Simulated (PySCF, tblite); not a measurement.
**C₂H₁₃BrSi₄: geometry, infrared bands and NMR shifts**

Aim: predict the infrared bands and NMR shifts of C₂H₁₃BrSi₄ (`CC[Si@@H]([SiH3])[Si@@H]([SiH3])Br`).

Computed with tblite 0.8.0 and PySCF 2.14.0, with density-fitted response routines of our own, on a single molecule in the gas phase. Atoms are numbered from 0 throughout.

## (1) The starting structure

20 atoms, charge 0, multiplicity 1; geometry from: force field or distance geometry start.

Bonds of the start (Å): C0–C1 1.51, C1–Si2 1.87, Si2–Si3 2.22, Si2–Si4 2.20, Si4–Si5 2.24, Si4–Br6 2.23, C0–H7 1.11, C0–H8 1.10, C0–H9 1.11, C1–H10 1.12, C1–H11 1.11, Si2–H12 1.47, Si3–H13 1.48, Si3–H14 1.47, Si3–H15 1.46, Si4–H16 1.48, Si5–H17 1.47, Si5–H18 1.47, Si5–H19 1.49.

## (2) Optimising the geometry with GFN2-xTB

What the job is given:

```
{"job": {"kind": "relax", "xc": "GFN2-xTB", "basis": "xTB"}, "charge": 0, "multiplicity": 1}
C     -2.331600    -1.577200    -0.603700
C     -1.745600    -0.808100     0.554900
Si    -0.334100     0.197800    -0.148000
Si    -0.635000     2.335600     0.356300
Si     1.555900    -0.678500     0.566000
Si     3.245000     0.226600    -0.598600
Br     1.857400    -0.525800     2.769600
H     -2.311600    -0.880000    -1.462300
H     -1.692000    -2.454200    -0.790000
H     -3.396400    -1.825400    -0.403100
H     -1.347300    -1.516500     1.322900
H     -2.493300    -0.178500     1.076400
H     -0.354300     0.076700    -1.616700
H     -1.847200     2.425700     1.199300
H     -0.965000     3.062300    -0.882400
H      0.500100     2.959600     1.034000
H      1.523600    -2.111400     0.207800
H      2.663500     0.862700    -1.793300
H      4.173900    -0.820900    -1.039600
H      3.928800     1.240200     0.247500
```

Started as:

```
> OMP_NUM_THREADS=1 python probes_run.py task.json out
```

This one command runs all jobs of the session in turn.

What it wrote:

```text
step      E/eV     max force
  0    -595.67719    1.767
  1    -595.83087    1.033
  2    -595.92957    0.690
  3    -595.98450    0.654
  4    -596.06292    0.480
  5    -596.12036    0.506
  6    -596.17360    0.419
  7    -596.22119    0.413
  8    -596.26313    0.509
  9    -596.29791    0.460
 10    -596.32394    0.261
 11    -596.33824    0.260
 12    -596.34660    0.207
 13    -596.35389    0.197
 14    -596.36070    0.189
 15    -596.36649    0.203
 16    -596.37185    0.182
 17    -596.37724    0.177
 18    -596.38241    0.214
 19    -596.38688    0.233
 20    -596.39041    0.218
 21    -596.39344    0.165
 22    -596.39649    0.133
 23    -596.39979    0.158
 24    -596.40339    0.173
 25    -596.40691    0.134
 26    -596.40968    0.111
 27    -596.41172    0.116
 28    -596.41346    0.112
 29    -596.41527    0.104
 30    -596.41776    0.136
 31    -596.42115    0.184
 32    -596.42474    0.190
 33    -596.42750    0.133
 34    -596.42924    0.084
 35    -596.43031    0.076
 36    -596.43140    0.085
 37    -596.43264    0.087
 38    -596.43371    0.061
 39    -596.43444    0.050
 40    -596.43498    0.048
 41    -596.43552    0.067
 42    -596.43610    0.071
 43    -596.43664    0.045
 44    -596.43713    0.046
 45    -596.43767    0.056
 46    -596.43839    0.078
 47    -596.43931    0.088
 48    -596.44026    0.083
 49    -596.44106    0.062
 50    -596.44171    0.065
 51    -596.44234    0.072
 52    -596.44303    0.080
 53    -596.44373    0.066
 54    -596.44430    0.059
 55    -596.44473    0.074
 56    -596.44524    0.077
 57    -596.44581    0.061
 58    -596.44641    0.052
 59    -596.44701    0.060
 60    -596.44764    0.087
 61    -596.44828    0.090
 62    -596.44882    0.061
 63    -596.44920    0.051
 64    -596.44951    0.045
 65    -596.44986    0.060
 66    -596.45026    0.057
 67    -596.45061    0.040
 68    -596.45085    0.037
 69    -596.45103    0.033
 70    -596.45123    0.039
 71    -596.45144    0.038
 72    -596.45161    0.026
 73    -596.45172    0.025
 74    -596.45183    0.030
 75    -596.45199    0.033
 76    -596.45220    0.038
 77    -596.45239    0.029
 78    -596.45254    0.030
 79    -596.45267    0.033
 80    -596.45287    0.040
 81    -596.45315    0.043
 82    -596.45347    0.034
 83    -596.45379    0.045
 84    -596.45422    0.054
 85    -596.45491    0.070
 86    -596.45604    0.098
 87    -596.45744    0.093
 88    -596.45864    0.071
 89    -596.45941    0.065
 90    -596.46005    0.072
 91    -596.46097    0.090
 92    -596.46231    0.088
 93    -596.46324    0.120
 94    -596.46507    0.110
 95    -596.46620    0.083
 96    -596.46779    0.067
 97    -596.46827    0.045
 98    -596.46897    0.051
 99    -596.46926    0.050
100    -596.46978    0.052
101    -596.47047    0.072
102    -596.47148    0.089
103    -596.47253    0.069
104    -596.47318    0.045
105    -596.47350    0.038
106    -596.47375    0.036
107    -596.47410    0.049
108    -596.47472    0.058
109    -596.47552    0.059
110    -596.47621    0.052
111    -596.47658    0.042
112    -596.47678    0.041
113    -596.47698    0.037
114    -596.47739    0.060
115    -596.47816    0.086
116    -596.47909    0.087
117    -596.48008    0.068
118    -596.48084    0.045
119    -596.48130    0.038
120    -596.48162    0.059
121    -596.48198    0.039
122    -596.48244    0.045
123    -596.48293    0.040
124    -596.48330    0.056
125    -596.48373    0.057
126    -596.48436    0.043
127    -596.48475    0.035
128    -596.48504    0.035
129    -596.48531    0.042
130    -596.48568    0.045
131    -596.48618    0.065
132    -596.48676    0.052
133    -596.48744    0.046
134    -596.48791    0.042
135    -596.48823    0.034
136    -596.48848    0.033
137    -596.48876    0.033
138    -596.48902    0.032
139    -596.48927    0.035
140    -596.48952    0.038
141    -596.48976    0.033
142    -596.49001    0.035
143    -596.49027    0.033
144    -596.49059    0.050
145    -596.49090    0.052
146    -596.49131    0.052
147    -596.49182    0.064
148    -596.49240    0.072
149    -596.49300    0.059
150    -596.49350    0.058
151    -596.49388    0.065
152    -596.49415    0.048
153    -596.49433    0.042
154    -596.49451    0.033
155    -596.49464    0.027
156    -596.49474    0.027
157    -596.49482    0.021
158    -596.49492    0.020
159    -596.49501    0.019
160    -596.49510    0.018
161    -596.49518    0.019
162    -596.49525    0.020
163    -596.49531    0.021
164    -596.49538    0.016
165    -596.49544    0.021
166    -596.49549    0.017
167    -596.49555    0.014
168    -596.49560    0.014
169    -596.49565    0.012
170    -596.49569    0.015
171    -596.49572    0.015
172    -596.49574    0.013
173    -596.49577    0.010
```

Along the way: (not every step is listed)

| step | energy from step 0 (eV) | largest force (eV/Å) |
| --- | --- | --- |
| 0 | 0.0000 | 1.7666 |
| 1 | -0.1537 | 1.0328 |
| 2 | -0.2524 | 0.6901 |
| 3 | -0.3073 | 0.6539 |
| 4 | -0.3857 | 0.4802 |
| 5 | -0.4432 | 0.5060 |
| 6 | -0.4964 | 0.4189 |
| 7 | -0.5440 | 0.4130 |
| 8 | -0.5859 | 0.5088 |
| 24 | -0.7262 | 0.1728 |
| 40 | -0.7578 | 0.0479 |
| 56 | -0.7681 | 0.0767 |
| 72 | -0.7744 | 0.0260 |
| 88 | -0.7814 | 0.0712 |
| 104 | -0.7960 | 0.0446 |
| 120 | -0.8044 | 0.0587 |
| 136 | -0.8113 | 0.0328 |
| 152 | -0.8170 | 0.0477 |
| 168 | -0.8184 | 0.0145 |
| 169 | -0.8185 | 0.0117 |
| 170 | -0.8185 | 0.0146 |
| 171 | -0.8185 | 0.0152 |
| 172 | -0.8185 | 0.0127 |
| 173 | -0.8186 | 0.0099 |

Close pairs (by a distance rule), those that changed most:

```csv
bond,before (Å),after (Å),change (Å)
Si2–Si4,2.202,2.347,+0.145
Si2–Si3,2.217,2.326,+0.109
Si4–Si5,2.242,2.322,+0.079
Si4–Br6,2.229,2.284,+0.055
C1–Si2,1.870,1.916,+0.046
C1–H10,1.118,1.093,-0.026
Si5–H19,1.487,1.462,-0.025
C0–H9,1.112,1.089,-0.023
```

The final coordinates are the input of the step that follows.

## (3) Vibrational analysis with GFN2-xTB

What the job is given:

```
{"job": {"kind": "ir", "xc": "GFN2-xTB", "basis": "xTB"}, "charge": 0, "multiplicity": 1}
C     -2.125102    -1.953233    -0.380468
C     -2.053972    -0.587298     0.290340
Si    -0.559506     0.470823    -0.274121
Si    -0.674710     2.591605     0.673553
Si     1.435929    -0.696406     0.133756
Si     3.446802     0.093677    -0.715896
Br     1.645587    -0.711600     2.408073
H     -2.155029    -1.849420    -1.463564
H     -1.258677    -2.557894    -0.120212
H     -3.016818    -2.493242    -0.066049
H     -2.017117    -0.724816     1.373604
H     -2.977789    -0.042377     0.080973
H     -0.631647     0.514342    -1.754526
H     -1.709558     2.698960     1.701824
H     -0.957598     3.606666    -0.343971
H      0.609877     2.943746     1.281837
H      1.355096    -2.154782    -0.056327
H      3.197561     0.556015    -2.082972
H      4.503044    -0.917586    -0.759600
H      3.938479     1.223499     0.070709
```

What it wrote:

```text
mode    cm-1     km/mol
  1     -10.6      0.17
  2      -7.2      0.71
  3      16.6      0.06
  4      47.5      1.20
  5      53.2      1.37
  6      57.3      0.53
  7      82.3      2.11
  8     106.5      9.87
  9     140.7      2.30
 10     157.1      8.53
 11     235.4      1.04
 12     269.4      3.68
 13     295.9      8.51
 14     373.0      0.85
 15     414.0     29.84
 16     424.4     31.35
 17     436.5     22.29
 18     452.7      2.23
 19     462.6      2.23
 20     499.9     11.92
 21     567.5    607.66
 22     604.7    186.28
 23     617.7     11.64
 24     679.0    190.51
 25     688.8    141.26
 26     738.8    104.53
 27     770.6    541.29
 28     786.0    362.18
 29     791.0    158.00
 30     799.6    122.54
 31     810.7    207.76
 32     813.9    163.42
 33     977.8     21.74
 34    1017.7      7.07
 35    1073.9     15.83
 36    1242.5      3.97
 37    1284.1      1.19
 38    1420.5      2.89
 39    1480.8      1.79
 40    1507.4      1.69
 41    1512.9      4.14
 42    2068.8    280.29
 43    2139.2    218.35
 44    2238.1    100.30
 45    2242.0    363.45
 46    2245.1    330.15
 47    2256.2    368.62
 48    2258.8    161.71
 49    2270.0    277.27
 50    2950.0     37.12
 51    2967.1     23.91
 52    3013.9     45.93
 53    3022.0     43.26
 54    3030.4     20.64
```

Which atoms move in the most intense modes:

| cm⁻¹ | km/mol | atoms |
| --- | --- | --- |
| 568 | 607.7 | H16 63 %, H12 20 % |
| 771 | 541.3 | H19 20 %, H18 16 %, H17 14 %, H13 13 % |
| 786 | 362.2 | H13 22 %, H15 20 %, H18 13 %, H17 12 % |
| 2069 | 280.3 | H12 96 % |
| 2242 | 363.4 | H17 59 %, H14 27 % |
| 2245 | 330.1 | H15 83 %, H17 11 % |
| 2256 | 368.6 | H18 63 %, H13 33 % |
| 2270 | 277.3 | H19 93 % |

## (4) Nuclear shieldings: PBE0/pcSseg-1

Same as in step 3 but for these lines:

```diff
@@ -1,2 +1,2 @@
-{"job": {"kind": "ir", "xc": "GFN2-xTB", "basis": "xTB"}, "charge": 0, "multiplicity": 1}
+{"job": {"kind": "nmr", "xc": "PBE0", "basis": "pcSseg-1"}, "charge": 0, "multiplicity": 1}
 C     -2.125102    -1.953233    -0.380468
```

With the program's defaults for keys left out, this is: GIAO PBE0/pcSseg-1 NMR shielding, non-relativistic, gas phase.

What it wrote:

```text
coarse grid: 75480 points
cycle   1  E = -3814.9408750182  dE = -1.150e+00  |g| = 7.549e-01  |ddm| = 3.984e+00
cycle   2  E = -3814.9286980498  dE =  1.218e-02  |g| = 5.123e-01  |ddm| = 8.536e-01
cycle   3  E = -3814.9771497253  dE = -4.845e-02  |g| = 1.900e-01  |ddm| = 6.747e-01
cycle   4  E = -3814.9872006051  dE = -1.005e-02  |g| = 3.165e-02  |ddm| = 2.138e-01
cycle   5  E = -3814.9873115594  dE = -1.110e-04  |g| = 6.189e-03  |ddm| = 2.682e-02
cycle   6  E = -3814.9873200317  dE = -8.472e-06  |g| = 1.525e-03  |ddm| = 7.448e-03
final grid: 153032 points
cycle   7  E = -3814.9873133773  dE =  9.175e-08  |g| = 1.711e-03  |ddm| = 3.903e-03
cycle   8  E = -3814.9873131055  dE =  2.718e-07  |g| = 1.991e-03  |ddm| = 3.509e-03
cycle   9  E = -3814.9873141245  dE = -1.019e-06  |g| = 8.476e-05  |ddm| = 1.893e-03
cycle  10  E = -3814.9873141257  dE = -1.204e-09  |g| = 1.820e-05  |ddm| = 9.450e-05
cycle  11  E = -3814.9873141258  dE = -8.822e-11  |g| = 3.009e-06  |ddm| = 2.297e-05
converged SCF energy = -3814.9873141258

GIAO shielding tensors (ppm)
atom      isotropic    diamagn.    paramagn.     s11        s22        s33       span
  0 C      172.215     247.153     -74.938    162.030    166.935    187.679     25.649
  1 C      179.865     253.354     -73.489    170.142    175.725    193.726     23.584
  2 Si     415.465     882.785    -467.320    372.784    406.332    467.279     94.495
  3 Si     466.993     880.987    -413.994    446.627    474.792    479.559     32.932
  4 Si     375.024     879.870    -504.846    294.961    373.795    456.317    161.356
  5 Si     455.631     879.938    -424.307    432.976    456.014    477.902     44.926
  6 Br    2873.567    3126.313    -252.746   2833.976   2841.795   2944.929    110.954
  7 H       30.735      30.129       0.606     26.251     28.843     37.112     10.861
  8 H       30.332      31.055      -0.723     24.577     31.162     35.257     10.680
  9 H       30.120      27.703       2.417     24.687     27.029     38.644     13.957
 10 H       30.543      32.855      -2.312     26.578     29.496     35.555      8.977
 11 H       30.663      31.455      -0.792     24.543     29.769     37.677     13.135
 12 H       27.837      31.786      -3.949     24.615     25.717     33.179      8.564
 13 H       28.289      29.653      -1.365     24.647     26.385     33.834      9.187
 14 H       28.138      29.317      -1.179     24.523     25.376     34.514      9.991
 15 H       28.080      29.710      -1.630     23.642     27.983     32.614      8.971
 16 H       25.676      29.959      -4.283     22.663     23.531     30.835      8.171
 17 H       28.199      29.176      -0.977     24.111     26.492     33.993      9.882
 18 H       27.901      28.436      -0.535     24.213     25.470     34.020      9.807
 19 H       28.025      29.054      -1.029     24.479     26.874     32.722      8.244
```

It took 89 s on 1 thread of Arm Neoverse N1, shared host; peak memory 1.1 GiB.

The references, computed at this level on geometries of the same kind, shield at (ppm): 1H TMS 31.72, 13C TMS 186.9, 29Si TMS 349.2, 79Br HBr 2622. Their shielding less the atom's gives the shift. The references are single molecules in the gas phase. Atoms listed in one row are averaged.

```
        atoms                               environment  σ (ppm)  δ (ppm)  δ scaled to CDCl3
           C0                             methyl carbon    172.2     14.7               12.4
           C1                      sp3 CH2 bonded to Si    179.9      7.1                5.0
          H16  hydrogen on a silicon bonded to Br, 2 Si    25.68     6.04                  –
          H12   hydrogen on a silicon bonded to C, 2 Si    27.84     3.88                  –
H17, H18, H19        hydrogen on a silicon bonded to Si    28.04     3.68                  –
H13, H14, H15        hydrogen on a silicon bonded to Si    28.17     3.55                  –
   H7, H8, H9               hydrogen on a methyl carbon    30.40     1.32               1.35
          H10       hydrogen on an sp3 CH2 bonded to Si    30.54     1.17               1.21
          H11       hydrogen on an sp3 CH2 bonded to Si    30.66     1.05               1.10
          Si4             silicon bonded to Br, 2 Si, H    375.0    -25.9                  –
          Si2              silicon bonded to C, 2 Si, H    415.5    -66.3                  –
          Si5                 silicon bonded to Si, 3 H    455.6   -106.5                  –
          Si3                 silicon bonded to Si, 3 H    467.0   -117.8                  –
          Br6                      bromine bonded to Si     2874     -252                  –
```

The scaled column applies a straight-line fit of computed shieldings to shifts measured in CDCl3, with any fitted terms for Cl, Br or S neighbours (root-mean-square error 0.16 ppm for H, 1.9 ppm for C).

The run also stored atomic charges by several schemes (e):

```csv
atoms,Mulliken,IAO,Hirshfeld,ESP fit
C0,-0.29,-0.41,-0.12,-0.19
C1,-0.55,-0.50,-0.15,-0.03
Si2,0.12,0.32,0.18,0.16
Si3,0.24,0.30,0.22,0.16
Si4,0.22,0.28,0.17,0.07
Si5,0.25,0.31,0.22,0.25
Br6,-0.38,-0.30,-0.15,-0.20
```

Mayer bond orders: C0–C1 1.05, C1–Si2 0.92, Si2–Si3 0.89, Si2–Si4 0.86, Si4–Si5 0.88, Si4–Br6 0.84.

## (5) What came out

| quantity | value |
| --- | --- |
| strongest single infrared mode (GFN2-xTB) | 568 cm⁻¹, 608 km/mol |
| zero-point energy (GFN2-xTB) | 82.1 kcal/mol |
| 13C shifts against TMS (PBE0/pcSseg-1) | 14.7, 7.1 ppm |
| 1H shifts against TMS (PBE0/pcSseg-1, means over atoms taken as alike) | 6.04, 3.88, 3.68, 3.55, 1.32, 1.17, 1.05 ppm |
| 29Si shifts against TMS (PBE0/pcSseg-1) | -25.9, -66.3, -106.5, -117.8 ppm |
| 79Br shifts against HBr (PBE0/pcSseg-1) | -252 ppm |

**Reading.** The optimisation took 173 steps and gained 0.819 eV; among the close pairs (by a distance rule), Si2–Si4 changed most, from 2.202 to 2.347 Å. The lowest mode is slightly imaginary (11i cm⁻¹), a soft motion within the noise of the Hessian, so the minimum is not strictly shown. The strongest single mode, at 568 cm⁻¹, moves mainly H16. GFN2-xTB is a fitted tight-binding method: band positions and strengths are rough. Its intensities can rank the bands wrongly. At PBE0/pcSseg-1: The widest tensor belongs to Si4: span 161 ppm, with a paramagnetic part of -505 ppm. Spin-orbit coupling is left out, which matters for shieldings and couplings at and beside the heavy atoms.
